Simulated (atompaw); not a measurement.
# Hafnium: generating and testing a PAW (atompaw) potential

Task: generate the file, and judge it by its logarithmic derivatives, its ghosts and its cutoff.

The numbers are computed with atompaw 4.2.0.5 (PBE, scalar-relativistic, spin-unpolarised reference atom).

## Step 1: The atom and the settings

The settings as typed:

```json
{"element": "hafnium (Hf, Z = 72)", "type": "PAW", "frozen core": "[Kr] 4d10 4f14 5s2", "valence charge": "10", "reference configuration": "5p6 5d2 6s2 6p0", "partial waves": "6s (bound): rc 2.50 bohr; 6s channel at 4.75 Ry: rc 2.50 bohr; 5p (bound): rc 2.10 bohr; 6p (bound, empty): rc 2.50 bohr; 5d (bound): rc 2.35 bohr; 5d channel at 5.1 Ry: rc 2.50 bohr", "local potential": "bessel scheme, radius 1.85 bohr", "core correction": "smooth core density matched at 1.30 bohr", "augmentation charge": "besselshape compensation charge, radius 1.80 bohr; PAW radius 2.50 bohr; waves and projectors: custom rrkj vanderbiltortho"}
```

## Step 2: Generating the potential

The input, Hf.input:

```
Hf 72
GGA-PBE scalarrelativistic loggrid 2001 logderivrange -5 5 251
6 6 5 4 0 0
6 1 0
5 2 2
0 0 0
c
c
c
c
c
v
c
c
c
v
v
c
c
v
c
2
2.50 1.80 1.85 1.30
y
4.75
n
n
y
5.1
n
custom rrkj vanderbiltortho besselshape
bessel
2.50
2.50
2.10
2.50
2.35
2.50
PWSCFOUT
UPFDX 0.0125d0 UPFXMIN -7.d0 UPFZMESH 72.d0
END
```

Started as:

```bash
atompaw < Hf.input > Hf.log
```

What the program wrote to the file Hf (summary file):

```text
 Completed calculations for Hf (AE)

 Exchange-correlation type: GGA, Perdew-Burke-Ernzerhof

 Radial integration grid is logarithmic 
 r0 =   9.4764859E-05 h =   6.8230699E-03   n =      2001 rmax =   8.0000000E+01

 Scalar relativistic calculation

 AEatom converged in  46 iterations
   nz     =  72.00
   delta  =       9.749537529711E-16

 All Electron Orbital energies:         
  n  l      occupancy      energy
  1  0      2.0000000E+00 -4.7986116E+03
  2  0      2.0000000E+00 -8.2064564E+02
  3  0      2.0000000E+00 -1.8698695E+02
  4  0      2.0000000E+00 -3.7671685E+01
  5  0      2.0000000E+00 -4.9255972E+00
  6  0      2.0000000E+00 -3.7546368E-01
  2  1      6.0000000E+00 -7.2051572E+02
  3  1      6.0000000E+00 -1.5707857E+02
  4  1      6.0000000E+00 -2.7861738E+01
  5  1      6.0000000E+00 -2.6146407E+00
  6  1      0.0000000E+00 -1.0261138E-01
  3  2      1.0000000E+01 -1.2170310E+02
  4  2      1.0000000E+01 -1.5190003E+01
  5  2      2.0000000E+00 -1.9763436E-01
  4  3      1.4000000E+01 -1.2373206E+00

 Total energy
   Total                    :   -30156.43418632336397

 ---
 Completed calculations for Hf (SC)

 Exchange-correlation type: GGA, Perdew-Burke-Ernzerhof

 Radial integration grid is logarithmic 
 r0 =   9.4764859E-05 h =   6.8230699E-03   n =      2001 rmax =   8.0000000E+01

 Scalar relativistic calculation

 SCatom converged in   3 iterations
   nz     =  72.00
   delta  =       3.954862254622E-17

 Valence Electron Orbital energies:         
  n  l      occupancy      energy
   6  0      2.0000000E+00 -3.7546368E-01
   5  1      6.0000000E+00 -2.6146407E+00
   6  1      0.0000000E+00 -1.0261137E-01
   5  2      2.0000000E+00 -1.9763436E-01

 Total energy
   Total                    :   -30156.43418632412067
   Valence                  :     -663.95951482843941

 PAW parameters: 
       lmax =            2
         rc =    2.5160588699238109     
        irc =         1494
   rc_shape =    1.8010113365029581     
    rc_vloc =    1.8508445655013683     
    rc_core =    1.3068820476718013     
   Vloc: truncated form - Vps(r)=A.sin(qr)/r for r<rc
   Projector type: RRKJ pseudization + Vanderbilt ortho.
   Bessel compensation charge shape zeroed at   1.8010E+00

 Number of basis functions     6
 No.   n  nodes  l      Energy         Cp coeff         Occ
  1    6    5    0   -0.3754637E+00  0.1328367E+02  0.2000000E+01
  2  999    6    0    0.4750000E+01  0.6334941E+00  0.0000000E+00
  3    5    3    1   -0.2614641E+01 -0.8245323E+00  0.6000000E+01
  4    6    4    1   -0.1026114E+00 -0.2883440E+01  0.0000000E+00
  5    5    2    2   -0.1976344E+00 -0.4627278E+01  0.2000000E+01
  6  999    3    2    0.5100000E+01  0.1348391E+01  0.0000000E+00

 Eigenvalues of overlap operator (in the basis of projectors):
    1        1.11680989E-01
    2        6.72742076E-01
    3        1.03391086E+00
    4        2.07250080E+01
    5        2.41356075E+01
    6        2.72983856E+01

 Orbital leakage outside PAW augmentation regions
   orb  is_core?  %out_of_sphere
   1 0    T           0.00
   2 0    T           0.00
   3 0    T           0.00
   4 0    T           0.00
   5 0    T           0.34
   6 0    F          77.58
   2 1    T          -0.00
   3 1    T          -0.00
   4 1    T           0.00
   5 1    F           2.21
   6 1    F          94.70
   3 2    T           0.00
   4 2    T           0.00
   5 2    F          40.40
   4 3    T           0.22

 Summary of PAW energies
   Total valence energy     :   -663.95951192343387
   Smooth energy            :     50.53779812182150
   One center               :   -714.49731004525540
   Smooth kinetic           :     20.80257215642338
   Vloc energy              :     14.54228364142000
   Smooth exch-corr         :    -22.03520375478050
   One-center xc            :   -593.11042296096616
```

Run time: 38 s. Hardware: 1 thread of Intel Xeon Platinum 8259CL at 2.50GHz, shared host.

All-electron and pseudo partial waves u(r) = r·R(r), from the program's wave files:

| r (bohr) | 6p AE | 6p PS | 5p AE | 5p PS |
| --- | --- | --- | --- | --- |
| 0.096 | 0.0258 | 0.0144 | 0.1159 | 0.0145 |
| 0.192 | 0.0532 | 0.0562 | 0.2436 | 0.0569 |
| 0.288 | -0.0599 | 0.1214 | -0.2663 | 0.1243 |
| 0.385 | -0.1110 | 0.2048 | -0.5070 | 0.2132 |
| 0.481 | -0.0788 | 0.2966 | -0.3782 | 0.3158 |
| 0.577 | -0.0071 | 0.3892 | -0.0695 | 0.4260 |
| 0.673 | 0.0684 | 0.4739 | 0.2668 | 0.5369 |
| 0.769 | 0.1296 | 0.5432 | 0.5536 | 0.6415 |
| 0.865 | 0.1702 | 0.5909 | 0.7654 | 0.7336 |
| 0.962 | 0.1904 | 0.6132 | 0.9035 | 0.8089 |
| 1.058 | 0.1924 | 0.6080 | 0.9760 | 0.8622 |
| 1.154 | 0.1801 | 0.5766 | 0.9983 | 0.8926 |
| 1.250 | 0.1570 | 0.5219 | 0.9839 | 0.8999 |
| 1.346 | 0.1262 | 0.4485 | 0.9441 | 0.8856 |
| 1.442 | 0.0903 | 0.3625 | 0.8880 | 0.8524 |
| 1.538 | 0.0513 | 0.2699 | 0.8226 | 0.8043 |
| 1.635 | 0.0104 | 0.1757 | 0.7521 | 0.7450 |
| 1.731 | -0.0304 | 0.0870 | 0.6819 | 0.6803 |
| 1.827 | -0.0705 | 0.0065 | 0.6135 | 0.6137 |
| 1.923 | -0.1094 | -0.0637 | 0.5485 | 0.5488 |
| 2.019 | -0.1468 | -0.1229 | 0.4879 | 0.4879 |
| 2.115 | -0.1821 | -0.1718 | 0.4322 | 0.4322 |
| 2.212 | -0.2158 | -0.2125 | 0.3809 | 0.3809 |
| 2.308 | -0.2469 | -0.2462 | 0.3353 | 0.3353 |
| 2.404 | -0.2758 | -0.2758 | 0.2944 | 0.2944 |
| 2.500 | -0.3025 | -0.3025 | 0.2579 | 0.2579 |

## Step 3: Scattering by logarithmic derivatives

Taken from the files of the generation run. The phase is arctan(r·u′/u) with u = r·R, unwrapped, with energies in Ry. A pole is an energy at which the radial function vanishes at the test radius. The pseudo phase is shifted by a multiple of π to meet the all-electron one at the reference energy. Levels narrower than the energy grid can be missing from the poles. The last column is the largest difference on the grid between −1 and +1 Ry.

| channel | radius (bohr) | reference (Ry) | poles AE | poles PS | window around the reference with phases within 0.05 rad (Ry) | largest difference near zero (rad) |
| --- | --- | --- | --- | --- | --- | --- |
| s | 2.52 | -0.38 | -4.87, 3.22 | -0.38, 3.24 | above -0.4 | 3.138 |
| p | 2.52 | -0.10 | -2.42 | -2.42, 4.04 | below 1.1 | 0.033 |
| d | 2.52 | -0.20 | 0.79 | 0.82 | below 3.4 | 0.009 |

Phases (rad) along the scan:

| E (Ry) | s AE | s PS | d AE | d PS |
| --- | --- | --- | --- | --- |
| -5.00 | 0.634 | 1.372 | 1.388 | 1.392 |
| -4.52 | -1.732 | 1.359 | 1.377 | 1.382 |
| -4.04 | -1.771 | 1.344 | 1.365 | 1.369 |
| -3.56 | -1.797 | 1.325 | 1.350 | 1.354 |
| -3.08 | -1.824 | 1.301 | 1.330 | 1.335 |
| -2.60 | -1.858 | 1.270 | 1.304 | 1.310 |
| -2.12 | -1.903 | 1.225 | 1.266 | 1.272 |
| -1.64 | -1.970 | 1.159 | 1.205 | 1.212 |
| -1.16 | -2.081 | 1.048 | 1.085 | 1.094 |
| -0.68 | -2.299 | 0.833 | 0.734 | 0.743 |
| -0.20 | -2.816 | -2.807 | -0.651 | -0.651 |
| 0.28 | -3.696 | -3.665 | -1.371 | -1.366 |
| 0.76 | -4.217 | -4.197 | -1.565 | -1.556 |
| 1.24 | -4.438 | -4.427 | -1.664 | -1.653 |
| 1.72 | -4.551 | -4.545 | -1.741 | -1.728 |
| 2.20 | -4.621 | -4.618 | -1.824 | -1.806 |
| 2.68 | -4.670 | -4.668 | -1.939 | -1.914 |
| 3.16 | -4.708 | -4.707 | -2.147 | -2.108 |
| 3.64 | -4.740 | -4.740 | -2.655 | -2.587 |
| 4.12 | -4.770 | -4.769 | -3.622 | -3.584 |
| 4.60 | -4.799 | -4.799 | -4.179 | -4.175 |

## Step 4: Plane-wave convergence, by spherical Bessel functions

A separate test, outside the generator: the pseudo-atom's Hamiltonian at the reference potential is diagonalised in spherical Bessel functions j_l(qr) that vanish at 20 bohr, with q² up to the cutoff.

All-electron valence levels (Ry): 6s -0.3755, 5p -2.6146, 6p -0.1026, 5d -0.1976. The lowest levels of each channel (Ry) by cutoff; the last column sums, over occupied levels, occupation times the distance from the level at 400 Ry. A positive value at high cutoff is not a bound level.

| cutoff (Ry) | s #1 | s #2 | p #1 | p #2 | d #1 | f #1 | Σ f·Δε (mRy) |
| --- | --- | --- | --- | --- | --- | --- | --- |
| 8 | -0.3754 | -0.0032 | -2.5505 | -0.0610 | -0.0327 | 0.1026 | 715.2 |
| 12 | -0.3754 | -0.2911 | -2.5960 | -0.0710 | -0.1766 | 0.1026 | 154.2 |
| 18 | -0.3960 | -0.3755 | -2.6137 | -0.0967 | -0.1973 | 0.1026 | 6.8 |
| 21 | -0.3995 | -0.3755 | -2.6141 | -0.1015 | -0.1974 | 0.1026 | 4.0 |
| 30 | -0.4001 | -0.3755 | -2.6145 | -0.1023 | -0.1976 | 0.1026 | 0.9 |
| 40 | -0.4001 | -0.3755 | -2.6146 | -0.1025 | -0.1976 | 0.1026 | 0.3 |
| 400 | -0.4001 | -0.3755 | -2.6147 | -0.1026 | -0.1976 | 0.1026 | 0.0 |

The sum stays within 10 mRy from 18 Ry and within 1 mRy from 30 Ry. The sum leaves out empty levels, which can need more. Ghost test: ghost state, bound below the all-electron valence or empty levels of the same l: s at -5.4 eV.

## Step 5: What came out

```
                                                quantity                              value
               cutoffs for 10 and 1 mRy, occupied levels                    18 Ry and 30 Ry
                                            bound ghosts                      s at -5.44 eV
largest phase difference near zero energy, channels read                          3.138 rad
         lowest eigenvalue of the overlap (Bessel basis)                          0.091 (p)
        share of valence orbitals outside the PAW sphere  6s 78 %, 5p 2 %, 6p 95 %, 5d 40 %
                                                UPF file                            written
```

In words: It has a bound ghost (s), a state that the atom doesn't have, and that rules the file out. The potential is soft on the atom: the looser tolerance needs 18 Ry. Of the channels read, s scatters worst near zero energy, by up to 3.14 rad (at the energies tabulated). A step near π is an extra or missing state, not a misfit of shape. The pseudo curves have a pole with no partner nearby in the atom's: s at -0.38 Ry. All of this concerns the isolated atom, not yet a solid.
